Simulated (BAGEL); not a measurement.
# A workflow on C3H10OSi (trimethylsilanol), part 2 of 2

BAGEL 1.2.2.

### Step 5. Bond 11-3 at 3.063 A: a single-point energy at B3LYP/def2-SV(P) (density fitting with svp-jkfit) (run 15)

File input.json:

```json
{ "bagel" : [

{
  "title" : "molecule",
  "basis" : "def2-sv_p_.json",
  "df_basis" : "svp-jkfit",
  "geometry" : [
    { "atom" : "C", "xyz" : [    -2.50349405,     3.21497972,    -2.10631519 ] },
    { "atom" : "Si", "xyz" : [     0.99214023,     3.23355573,    -2.62833314 ] },
    { "atom" : "C", "xyz" : [     2.63616416,     3.55352415,     0.48408358 ] },
    { "atom" : "C", "xyz" : [     2.03029907,     0.32248932,    -4.30739260 ] },
    { "atom" : "O", "xyz" : [     1.79767379,     5.59025207,    -4.53457547 ] },
    { "atom" : "H", "xyz" : [    -3.13861211,     4.94389015,    -1.16763154 ] },
    { "atom" : "H", "xyz" : [    -3.06585765,     1.62218626,    -0.91488067 ] },
    { "atom" : "H", "xyz" : [    -3.51799352,     3.05745215,    -3.89856925 ] },
    { "atom" : "H", "xyz" : [     2.07810914,     5.28785810,     1.46095861 ] },
    { "atom" : "H", "xyz" : [     4.68627135,     3.59713903,     0.23647277 ] },
    { "atom" : "H", "xyz" : [     1.35720130,    -0.88562015,     3.97084371 ] },
    { "atom" : "H", "xyz" : [     1.58774411,    -1.36864548,    -3.20638146 ] },
    { "atom" : "H", "xyz" : [     4.06816083,     0.35423672,    -4.63932299 ] },
    { "atom" : "H", "xyz" : [     1.09087842,     0.15713829,    -6.13883957 ] },
    { "atom" : "H", "xyz" : [     1.41205627,     7.27218391,    -3.99122252 ] }
  ]
},

{
  "title" : "ks",
  "xc_func" : "b3lyp"
},

{
  "title" : "print",
  "file" : "orbitals.molden",
  "orbitals" : true
}

]}
```

The basis set def2-SV(P) is read from a file made from the Basis Set Exchange's data (not shown).

Launch:

```sh
$ BAGEL_NUM_THREADS=1 BAGEL input.json > input.out
```

Standard output:

```text
* using 1 threads per process

  ===============================================================
  ===============================================================

  *** Geometry ***

  { "atom" : "C", "xyz" : [     -2.503494,      3.214980,     -2.106315 ] },
  { "atom" : "Si", "xyz" : [      0.992140,      3.233556,     -2.628333 ] },
  { "atom" : "C", "xyz" : [      2.636164,      3.553524,      0.484084 ] },
  { "atom" : "C", "xyz" : [      2.030299,      0.322489,     -4.307393 ] },
  { "atom" : "O", "xyz" : [      1.797674,      5.590252,     -4.534575 ] },
  { "atom" : "H", "xyz" : [     -3.138612,      4.943890,     -1.167632 ] },
  { "atom" : "H", "xyz" : [     -3.065858,      1.622186,     -0.914881 ] },
  { "atom" : "H", "xyz" : [     -3.517994,      3.057452,     -3.898569 ] },
  { "atom" : "H", "xyz" : [      2.078109,      5.287858,      1.460959 ] },
  { "atom" : "H", "xyz" : [      4.686271,      3.597139,      0.236473 ] },
  { "atom" : "H", "xyz" : [      1.357201,     -0.885620,      3.970844 ] },
  { "atom" : "H", "xyz" : [      1.587744,     -1.368645,     -3.206381 ] },
  { "atom" : "H", "xyz" : [      4.068161,      0.354237,     -4.639323 ] },
  { "atom" : "H", "xyz" : [      1.090878,      0.157138,     -6.138840 ] },
  { "atom" : "H", "xyz" : [      1.412056,      7.272184,     -3.991223 ] },

  Number of auxiliary basis functions:      610

  Since a DF basis is specified, we compute 2- and 3-index integrals:
    o Being stored without compression. Storage requirement is 0.043 GB

  Number of basis functions:       94
  Number of electrons      :       50

    * METHOD: MOLECULE                             0.39

  *** Kohn-Sham DFT ***

    * Removing 29422 points whose weight is below 1.00e-10
    * Grid points: 194168

  === Nuclear Repulsion ===
   247.0696565506

       - DIIS with orbital gradients will be used.

  === KS iteration (b3lyp / def2-sv_p_.json) ===
      0       -424.82206602          0.11074759           0.75
      1       -342.95706632          0.12196373           0.73
      2       -395.49355363          0.17516601           0.74
      3       -441.54540842          0.15710993           0.78
      4       -460.37867281          0.15587195           0.71
      5       -453.89751918          0.16902690           0.72
      6       -454.07176832          0.16835582           0.70
      7       -377.49013520          0.15325548           0.75
      8       -465.39152754          0.12440502           0.69
      9       -479.10176798          0.08421797           0.71
     10       -475.87053961          0.09406002           0.72
     11       -476.45688035          0.09024971           0.73
     12       -479.47436817          0.08102657           0.72
     13       -451.93519467          0.09909807           0.73
     14       -470.37400366          0.09937844           0.74
     15       -478.65017020          0.07301085           0.73
     16       -478.86480202          0.07379857           0.72
     17       -479.14441464          0.07222300           0.71
     18       -481.49398882          0.06572564           0.72
     19       -463.83757865          0.10872011           0.71
     20       -484.19858831          0.02401900           0.71
     21       -484.14048635          0.01933806           0.72
     22       -484.30617500          0.01570269           0.75
     23       -484.45008510          0.01237477           0.73
     24       -484.66684746          0.00181379           0.72
     25       -484.66716834          0.00159117           0.72
     26       -484.66618810          0.00175532           0.72
     27       -484.66785057          0.00119730           0.74
     28       -484.66770065          0.00123994           0.75
     29       -484.66914514          0.00027546           0.74
     30       -484.66920170          0.00008246           0.74
     31       -484.66920792          0.00000438           0.72
     32       -484.66920793          0.00000279           0.73
     33       -484.66920793          0.00000075           0.73
     34       -484.66920793          0.00000138           0.72
     35       -484.66920793          0.00000026           0.72
     36       -484.66920793          0.00000014           0.73
     37       -484.66920793          0.00000003           0.73
     38       -484.66920793          0.00000001           0.73
     39       -484.66920793          0.00000001           0.72
    * SCF iteration converged.

    * Permanent dipole moment:
           (    0.100005,    -0.926385,     0.253733) a.u.

    * METHOD: KS                                  30.49

    * METHOD: PRINT                                0.01

  ===============================================================
```

It took 31 s on 1 thread of Arm Neoverse V2, shared host; peak memory 0.83 GiB.

### Step 6. The series

```csv
run,level,frozen core orbitals,partner,energy (Eh),dipole moment (D),HOMO energy (eV),LUMO energy (eV),wall time
1,B3LYP/def2-SV(P) (density fitting with svp-jkfit),–,bond 11-3 at 0.930 A,-484.857843,1.39,-7.56,1.04,20 s
2,RI-MP2/def2-SV(P) (density fitting with svp-jkfit),9,bond 11-3 at 1.094 A,-483.679757,–,–,–,3.3 s
3,B3LYP/def2-SV(P) (density fitting with svp-jkfit),–,bond 11-3 at 1.094 A,-484.884242,1.38,-7.58,0.98,19 s
4,RI-MP2/def2-SV(P) (density fitting with svp-jkfit),9,bond 11-3 at 1.258 A,-483.669088,–,–,–,3 s
5,B3LYP/def2-SV(P) (density fitting with svp-jkfit),–,bond 11-3 at 1.258 A,-484.874155,1.34,-7.60,0.82,22 s
6,RI-MP2/def2-SV(P) (density fitting with svp-jkfit),9,bond 11-3 at 1.477 A,-483.634935,–,–,–,2.7 s
7,B3LYP/def2-SV(P) (density fitting with svp-jkfit),–,bond 11-3 at 1.477 A,-484.841752,1.30,-7.64,0.21,22 s
8,RI-MP2/def2-SV(P) (density fitting with svp-jkfit),9,bond 11-3 at 1.750 A,-483.587709,–,–,–,3.3 s
9,B3LYP/def2-SV(P) (density fitting with svp-jkfit),–,bond 11-3 at 1.750 A,-484.797027,1.33,-7.67,-1.11,28 s
10,RI-MP2/def2-SV(P) (density fitting with svp-jkfit),9,bond 11-3 at 2.078 A,-483.539089,–,–,–,3.3 s
11,B3LYP/def2-SV(P) (density fitting with svp-jkfit),–,bond 11-3 at 2.078 A,-484.750725,1.52,-7.44,-2.44,30 s
12,RI-MP2/def2-SV(P) (density fitting with svp-jkfit),9,bond 11-3 at 2.516 A,-483.492528,–,–,–,3.6 s
13,B3LYP/def2-SV(P) (density fitting with svp-jkfit),–,bond 11-3 at 2.516 A,-484.705147,1.92,-6.90,-3.59,30 s
14,RI-MP2/def2-SV(P) (density fitting with svp-jkfit),9,bond 11-3 at 3.063 A,-483.460656,–,–,–,3.6 s
15,B3LYP/def2-SV(P) (density fitting with svp-jkfit),–,bond 11-3 at 3.063 A,-484.669208,2.45,-6.44,-4.38,31 s
```

### Step 7. Summary of results

The summary covers parts 1 to 2.

| quantity | value |
| --- | --- |
| bond 11-3 at 3.063 A, run 15: total energy | -484.66921 Eh |
| bond 11-3 at 3.063 A, run 15: dipole moment | 2.45 D |
| bond 11-3 at 3.063 A, run 15: HOMO energy | -6.44 eV |
| bond 11-3 at 3.063 A, run 15: LUMO energy | -4.38 eV |
| bond 11-3 at 3.063 A, run 15: HOMO–LUMO gap | 2.06 eV |

What this shows: In runs 10, 11, 12, 13, 14, 15 a closed-shell determinant meets a far-stretched bond, which it describes badly. All runs together took 3.7 min, the longest 31 s.
